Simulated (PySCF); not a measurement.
# C₃H₉BN₂: NMR shifts at several levels of theory

Aim: compute the NMR shifts of C₃H₉BN₂ (`NB(N)C1CC1`) at several levels, and see how far they spread and what each costs.

Computed with PySCF 2.14.0, with density-fitted response routines of our own, on a single molecule in the gas phase. Atoms count from 0, in the outputs and in this text.

## 1. Starting geometry

15 atoms, charge 0, multiplicity 1; geometry from: GFN2-xTB.

Bonds of the start (Å): N0–B1 1.40, B1–N2 1.40, B1–C3 1.58, C3–C4 1.51, C4–C5 1.50, C5–C3 1.50, N0–H6 1.00, N0–H7 1.00, N2–H8 1.00, N2–H9 1.00, C3–H10 1.09, C4–H11 1.08, C4–H12 1.08, C5–H13 1.08, C5–H14 1.08.

## 2. Geometry optimisation at PBE0-D3(BJ)/def2-SVP

The job: settings as JSON, then the geometry in Å.

```
{"job": {"xc": "PBE0", "basis": "def2-SVP", "d3": "d3bj", "grid": 1, "kind": "geom"}, "charge": 0, "multiplicity": 1}
N      1.475444    -1.059838     0.731867
B      0.976783     0.012454    -0.022825
N      1.768590     1.152758    -0.236189
C     -0.474781    -0.039264    -0.653782
C     -1.621477     0.703295    -0.018327
C     -1.609496    -0.791894    -0.018994
H      0.958834    -1.906144     0.884068
H      2.391921    -1.073807     1.142809
H      1.442257     1.951240    -0.748127
H      2.697236     1.267439     0.129003
H     -0.495390    -0.030925    -1.740233
H     -2.330642     1.213695    -0.654605
H     -1.440461     1.211060     0.917660
H     -2.313320    -1.309322    -0.655176
H     -1.429911    -1.292756     0.920938
```

Output:

```text
step   0  E = -253.67685410  max force = 0.009423
step   1  E = -253.67812298  max force = 0.001929
step   2  E = -253.67814329  max force = 0.000470
step   3  E = -253.67815564  max force = 0.000991
step   4  E = -253.67816893  max force = 0.001138
step   5  E = -253.67820460  max force = 0.001084
step   6  E = -253.67823621  max force = 0.001550
step   7  E = -253.67828898  max force = 0.001831
step   8  E = -253.67861299  max force = 0.002446
step   9  E = -253.67858292  max force = 0.006079
step  10  E = -253.67903916  max force = 0.003665
step  11  E = -253.67921094  max force = 0.002590
step  12  E = -253.67944289  max force = 0.001804
step  13  E = -253.67954831  max force = 0.001427
step  14  E = -253.67959095  max force = 0.000901
step  15  E = -253.67961583  max force = 0.000755
step  16  E = -253.67962273  max force = 0.000815
step  17  E = -253.67962377  max force = 0.000637
step  18  E = -253.67961878  max force = 0.000547
step  19  E = -253.67962104  max force = 0.000344
step  20  E = -253.67962160  max force = 0.000191
step  21  E = -253.67962002  max force = 0.000238
optimisation converged
```

It took 3.4 min on 1 thread, shared host.

Along the way:

| step | energy from step 0 (eV) | largest force component (eV/Å) |
| --- | --- | --- |
| 0 | 0.0000 | 0.4846 |
| 1 | -0.0345 | 0.0992 |
| 2 | -0.0351 | 0.0242 |
| 3 | -0.0354 | 0.0510 |
| 4 | -0.0358 | 0.0585 |
| 5 | -0.0367 | 0.0557 |
| 6 | -0.0376 | 0.0797 |
| 7 | -0.0390 | 0.0942 |
| 8 | -0.0479 | 0.1258 |
| 9 | -0.0470 | 0.3126 |
| 10 | -0.0595 | 0.1885 |
| 11 | -0.0641 | 0.1332 |
| 12 | -0.0704 | 0.0928 |
| 13 | -0.0733 | 0.0734 |
| 14 | -0.0745 | 0.0463 |
| 15 | -0.0752 | 0.0388 |
| 16 | -0.0753 | 0.0419 |
| 17 | -0.0754 | 0.0328 |
| 18 | -0.0752 | 0.0281 |
| 19 | -0.0753 | 0.0177 |
| 20 | -0.0753 | 0.0098 |
| 21 | -0.0753 | 0.0122 |

Close pairs (by a distance rule), those that changed most:

| bond | before (Å) | after (Å) | change (Å) |
| --- | --- | --- | --- |
| N0–B1 | 1.403 | 1.419 | +0.016 |
| C5–H14 | 1.080 | 1.095 | +0.015 |
| C4–H12 | 1.080 | 1.095 | +0.015 |
| C5–H13 | 1.081 | 1.094 | +0.013 |
| C4–H11 | 1.081 | 1.094 | +0.013 |
| B1–N2 | 1.405 | 1.417 | +0.013 |
| C3–H10 | 1.087 | 1.096 | +0.010 |
| C3–C5 | 1.502 | 1.512 | +0.010 |

The next job starts from the end point, and lists it.

| at the end point | value |
| --- | --- |
| point group (found at 0.08 Å tolerance) | Cs |
| rotational constants (GHz, main isotopes) | 6.317, 2.461, 2.057 |
| dipole moment (D) | 1.30 |

## 3. Nuclear shieldings: KT2/pcSseg-1

The job: settings as JSON, then the geometry in Å.

```
{"job": {"kind": "nmr", "xc": "KT2", "basis": "pcSseg-1", "pop": false}, "charge": 0, "multiplicity": 1}
N      1.127440    -0.529435     1.283120
B      0.901627     0.180123     0.074834
N      1.945653     0.907241    -0.549384
C     -0.524681     0.163728    -0.595328
C     -1.772705     0.139806     0.258620
C     -1.391542    -1.072701    -0.519954
H      0.401788    -1.045962     1.757238
H      2.012268    -0.549003     1.768935
H      1.803127     1.418322    -1.407289
H      2.886844     0.975359    -0.189392
H     -0.625623     0.731959    -1.527555
H     -2.639500     0.716430    -0.076596
H     -1.645230     0.129430     1.345770
H     -1.994966    -1.336156    -1.393364
H     -0.993656    -1.940066     0.016404
```

Level: GIAO KT2/pcSseg-1 NMR shielding, non-relativistic, gas phase.

Output:

```text
coarse grid: 12048 points
cycle   1  E = -258.3613595478  dE =  6.062e-01  |g| = 7.121e-01  |ddm| = 3.306e+00
cycle   2  E = -258.1816841864  dE =  1.797e-01  |g| = 1.122e+00  |ddm| = 1.590e+00
cycle   3  E = -258.4889847144  dE = -3.073e-01  |g| = 5.315e-02  |ddm| = 1.044e+00
cycle   4  E = -258.4895492813  dE = -5.646e-04  |g| = 2.639e-02  |ddm| = 6.994e-02
cycle   5  E = -258.4897028162  dE = -1.535e-04  |g| = 8.875e-03  |ddm| = 2.493e-02
cycle   6  E = -258.4897194482  dE = -1.663e-05  |g| = 2.664e-03  |ddm| = 8.483e-03
cycle   7  E = -258.4897211157  dE = -1.668e-06  |g| = 6.591e-04  |ddm| = 2.413e-03
final grid: 115168 points
cycle   8  E = -258.4632483823  dE = -2.316e-04  |g| = 1.119e-02  |ddm| = 4.400e-02
cycle   9  E = -258.4632073145  dE =  4.107e-05  |g| = 1.683e-02  |ddm| = 2.296e-02
cycle  10  E = -258.4632783948  dE = -7.108e-05  |g| = 1.129e-03  |ddm| = 1.472e-02
cycle  11  E = -258.4632786020  dE = -2.073e-07  |g| = 6.152e-04  |ddm| = 1.219e-03
cycle  12  E = -258.4632786833  dE = -8.128e-08  |g| = 1.605e-04  |ddm| = 5.207e-04
cycle  13  E = -258.4632786892  dE = -5.932e-09  |g| = 3.477e-05  |ddm| = 1.525e-04
cycle  14  E = -258.4632786895  dE = -2.904e-10  |g| = 8.093e-06  |ddm| = 3.333e-05
converged SCF energy = -258.4632786895

GIAO shielding tensors (ppm)
atom      isotropic    diamagn.    paramagn.     s11        s22        s33       span
  0 N      213.588     317.751    -104.164    169.939    217.782    253.043     83.103
  1 B       74.497     194.091    -119.593     53.202     60.851    109.439     56.236
  2 N      201.087     316.073    -114.986    154.035    197.634    251.592     97.557
  3 C      184.635     252.175     -67.539    151.946    170.945    231.016     79.070
  4 C      176.561     253.338     -76.778    150.610    167.535    211.537     60.927
  5 C      176.530     253.601     -77.071    150.594    167.572    211.423     60.829
  6 H       30.078      33.096      -3.018     22.988     30.905     36.340     13.351
  7 H       29.751      30.778      -1.027     23.680     26.399     39.175     15.495
  8 H       29.020      31.508      -2.488     23.193     27.241     36.628     13.435
  9 H       29.333      30.267      -0.934     23.417     25.791     38.790     15.373
 10 H       31.758      33.082      -1.324     24.822     29.451     41.001     16.179
 11 H       30.666      30.370       0.295     24.808     26.551     40.638     15.830
 12 H       31.092      32.245      -1.153     24.928     29.593     38.755     13.827
 13 H       30.660      30.345       0.315     24.809     26.542     40.629     15.820
 14 H       31.079      32.190      -1.111     24.908     29.591     38.740     13.832
```

Wall time 34 s (1 thread, shared host).

The references, computed at this level on geometries of the same kind, shield at (ppm): 1H TMS 31.18, 13C TMS 183.2, 15N NH3 264.3, 11B BF3·OEt2 99.9. Their shielding less the atom's gives the shift. The references are single molecules in the gas phase, so shifts against H2O, NH3, PH3, H3PO4 or CFCl3 are not on the usual liquid scales and can be off by tens of ppm. Atoms listed in one row are averaged.

| atoms | environment | σ (ppm) | δ (ppm) |
| --- | --- | --- | --- |
| C4, C5 | three-membered-ring carbon | 176.5 | 6.7 |
| C3 | three-membered-ring carbon | 184.6 | -1.4 |
| H6, H7, H8, H9 | hydrogen on a nitrogen bonded to B | 29.55 | 1.63 |
| H11, H13 | hydrogen on a three-membered-ring carbon | 30.66 | 0.52 |
| H12, H14 | hydrogen on a three-membered-ring carbon | 31.09 | 0.09 |
| H10 | hydrogen on a three-membered-ring carbon | 31.76 | -0.58 |
| N0, N2 | nitrogen bonded to B, 2 H | 207.3 | 57.0 |
| B1 | boron bonded to C, 2 N | 74.5 | 25.4 |

Ring of atoms C3, C4, C5: NICS(0) -42.9, NICS(1) -8.2, NICS(1)zz -24.6 ppm (means of both faces).

In rings of three or four atoms NICS is ruled by the nearby σ bonds, so it says little on aromaticity.

## 4. Nuclear shieldings: KT3/pcSseg-1

Settings changed since step 3:

```diff
@@ -1,2 +1,2 @@
-{"job": {"kind": "nmr", "xc": "KT2", "basis": "pcSseg-1", "pop": false}, "charge": 0, "multiplicity": 1}
+{"job": {"kind": "nmr", "xc": "KT3", "basis": "pcSseg-1", "pop": false}, "charge": 0, "multiplicity": 1}
 N      1.127440    -0.529435     1.283120
```

Method: GIAO KT3/pcSseg-1 NMR shielding, non-relativistic, gas phase.

Output:

```text
coarse grid: 12048 points
cycle   1  E = -258.0315848514  dE =  5.898e-01  |g| = 7.359e-01  |ddm| = 3.318e+00
cycle   2  E = -257.8394835832  dE =  1.921e-01  |g| = 1.155e+00  |ddm| = 1.740e+00
cycle   3  E = -258.1682715867  dE = -3.288e-01  |g| = 5.277e-02  |ddm| = 1.141e+00
cycle   4  E = -258.1688097827  dE = -5.382e-04  |g| = 2.725e-02  |ddm| = 6.809e-02
cycle   5  E = -258.1689744868  dE = -1.647e-04  |g| = 9.050e-03  |ddm| = 2.573e-02
cycle   6  E = -258.1689918847  dE = -1.740e-05  |g| = 2.566e-03  |ddm| = 8.662e-03
cycle   7  E = -258.1689934185  dE = -1.534e-06  |g| = 6.624e-04  |ddm| = 2.343e-03
final grid: 115168 points
cycle   8  E = -258.1417393942  dE = -2.185e-04  |g| = 3.482e-03  |ddm| = 4.593e-02
cycle   9  E = -258.1417355929  dE =  3.801e-06  |g| = 5.259e-03  |ddm| = 5.998e-03
cycle  10  E = -258.1417417852  dE = -6.192e-06  |g| = 8.712e-04  |ddm| = 3.997e-03
cycle  11  E = -258.1417419178  dE = -1.327e-07  |g| = 4.067e-04  |ddm| = 8.506e-04
cycle  12  E = -258.1417419577  dE = -3.987e-08  |g| = 6.589e-05  |ddm| = 3.580e-04
cycle  13  E = -258.1417419586  dE = -9.244e-10  |g| = 2.642e-05  |ddm| = 7.859e-05
converged SCF energy = -258.1417419586

GIAO shielding tensors (ppm)
atom      isotropic    diamagn.    paramagn.     s11        s22        s33       span
  0 N      212.631     316.872    -104.240    171.546    215.155    251.193     79.647
  1 B       75.508     194.859    -119.350     54.687     61.943    109.895     55.208
  2 N      201.598     315.079    -113.482    157.442    196.338    251.014     93.572
  3 C      183.256     251.173     -67.916    151.169    169.799    228.801     77.631
  4 C      175.065     252.690     -77.625    149.555    166.643    208.996     59.441
  5 C      175.035     252.936     -77.900    149.539    166.683    208.884     59.345
  6 H       30.214      33.273      -3.058     23.166     31.037     36.440     13.273
  7 H       29.893      30.989      -1.096     23.881     26.630     39.167     15.285
  8 H       29.187      31.640      -2.454     23.350     27.463     36.748     13.398
  9 H       29.489      30.415      -0.926     23.596     26.050     38.822     15.226
 10 H       31.886      33.261      -1.375     25.004     29.718     40.937     15.933
 11 H       30.809      30.466       0.343     25.028     26.868     40.531     15.503
 12 H       31.218      32.418      -1.200     25.134     29.850     38.671     13.537
 13 H       30.803      30.433       0.370     25.029     26.859     40.522     15.493
 14 H       31.206      32.355      -1.149     25.114     29.847     38.656     13.542
```

It took 38 s on 1 thread, shared host.

This run: δ C4 7.3, C3 -1.0, N0 54.9, B1 25.0, H6 1.62, H11 0.51 ppm (means over like atoms).

## 5. Nuclear shieldings: B97-D/pcSseg-1

Settings changed since step 4:

```diff
@@ -1,2 +1,2 @@
-{"job": {"kind": "nmr", "xc": "KT3", "basis": "pcSseg-1", "pop": false}, "charge": 0, "multiplicity": 1}
+{"job": {"kind": "nmr", "xc": "B97-D", "basis": "pcSseg-1", "pop": false}, "charge": 0, "multiplicity": 1}
 N      1.127440    -0.529435     1.283120
```

Level: GIAO B97-D/pcSseg-1 NMR shielding, non-relativistic, gas phase.

Output:

```text
coarse grid: 12048 points
cycle   1  E = -253.7784612530  dE =  5.545e-01  |g| = 7.376e-01  |ddm| = 3.324e+00
cycle   2  E = -253.5798926007  dE =  1.986e-01  |g| = 1.180e+00  |ddm| = 1.631e+00
cycle   3  E = -253.9121755063  dE = -3.323e-01  |g| = 5.747e-02  |ddm| = 1.077e+00
cycle   4  E = -253.9127987153  dE = -6.232e-04  |g| = 2.916e-02  |ddm| = 6.916e-02
cycle   5  E = -253.9129858992  dE = -1.872e-04  |g| = 9.505e-03  |ddm| = 2.765e-02
cycle   6  E = -253.9130049779  dE = -1.908e-05  |g| = 2.701e-03  |ddm| = 9.120e-03
cycle   7  E = -253.9130066847  dE = -1.707e-06  |g| = 7.001e-04  |ddm| = 2.483e-03
final grid: 115168 points
cycle   8  E = -253.9358178544  dE = -1.012e-04  |g| = 9.315e-03  |ddm| = 3.631e-02
cycle   9  E = -253.9357872313  dE =  3.062e-05  |g| = 1.484e-02  |ddm| = 1.654e-02
cycle  10  E = -253.9358370329  dE = -4.980e-05  |g| = 1.021e-03  |ddm| = 1.049e-02
cycle  11  E = -253.9358372139  dE = -1.810e-07  |g| = 4.800e-04  |ddm| = 9.736e-04
cycle  12  E = -253.9358372645  dE = -5.059e-08  |g| = 9.438e-05  |ddm| = 3.999e-04
cycle  13  E = -253.9358372665  dE = -1.973e-09  |g| = 3.379e-05  |ddm| = 9.998e-05
cycle  14  E = -253.9358372667  dE = -2.318e-10  |g| = 1.017e-05  |ddm| = 3.123e-05
converged SCF energy = -253.9358372667

GIAO shielding tensors (ppm)
atom      isotropic    diamagn.    paramagn.     s11        s22        s33       span
  0 N      209.960     317.081    -107.121    168.634    212.272    248.974     80.340
  1 B       71.326     193.912    -122.586     49.118     57.080    107.779     58.661
  2 N      198.648     315.240    -116.591    154.139    193.589    248.218     94.079
  3 C      179.672     251.180     -71.508    146.281    166.622    226.113     79.833
  4 C      171.749     252.408     -80.659    145.057    163.556    206.634     61.576
  5 C      171.711     252.628     -80.917    145.023    163.594    206.517     61.494
  6 H       30.344      33.332      -2.987     23.343     31.261     36.429     13.085
  7 H       30.013      31.061      -1.048     23.998     26.849     39.191     15.193
  8 H       29.292      31.627      -2.335     23.473     27.663     36.740     13.267
  9 H       29.629      30.474      -0.845     23.756     26.304     38.828     15.072
 10 H       31.952      33.115      -1.163     25.158     29.850     40.849     15.692
 11 H       30.887      30.363       0.523     25.154     26.965     40.541     15.388
 12 H       31.275      32.426      -1.151     25.222     29.935     38.667     13.446
 13 H       30.881      30.325       0.556     25.155     26.956     40.532     15.377
 14 H       31.262      32.356      -1.094     25.201     29.932     38.652     13.451
```

Wall time 33 s (1 thread, shared host).

Key values: δ C4 7.4, C3 -0.5, N0 56.5, B1 26.9, H6 1.59, H11 0.53 ppm (means over like atoms).

(Continued in part 2 of 2.)
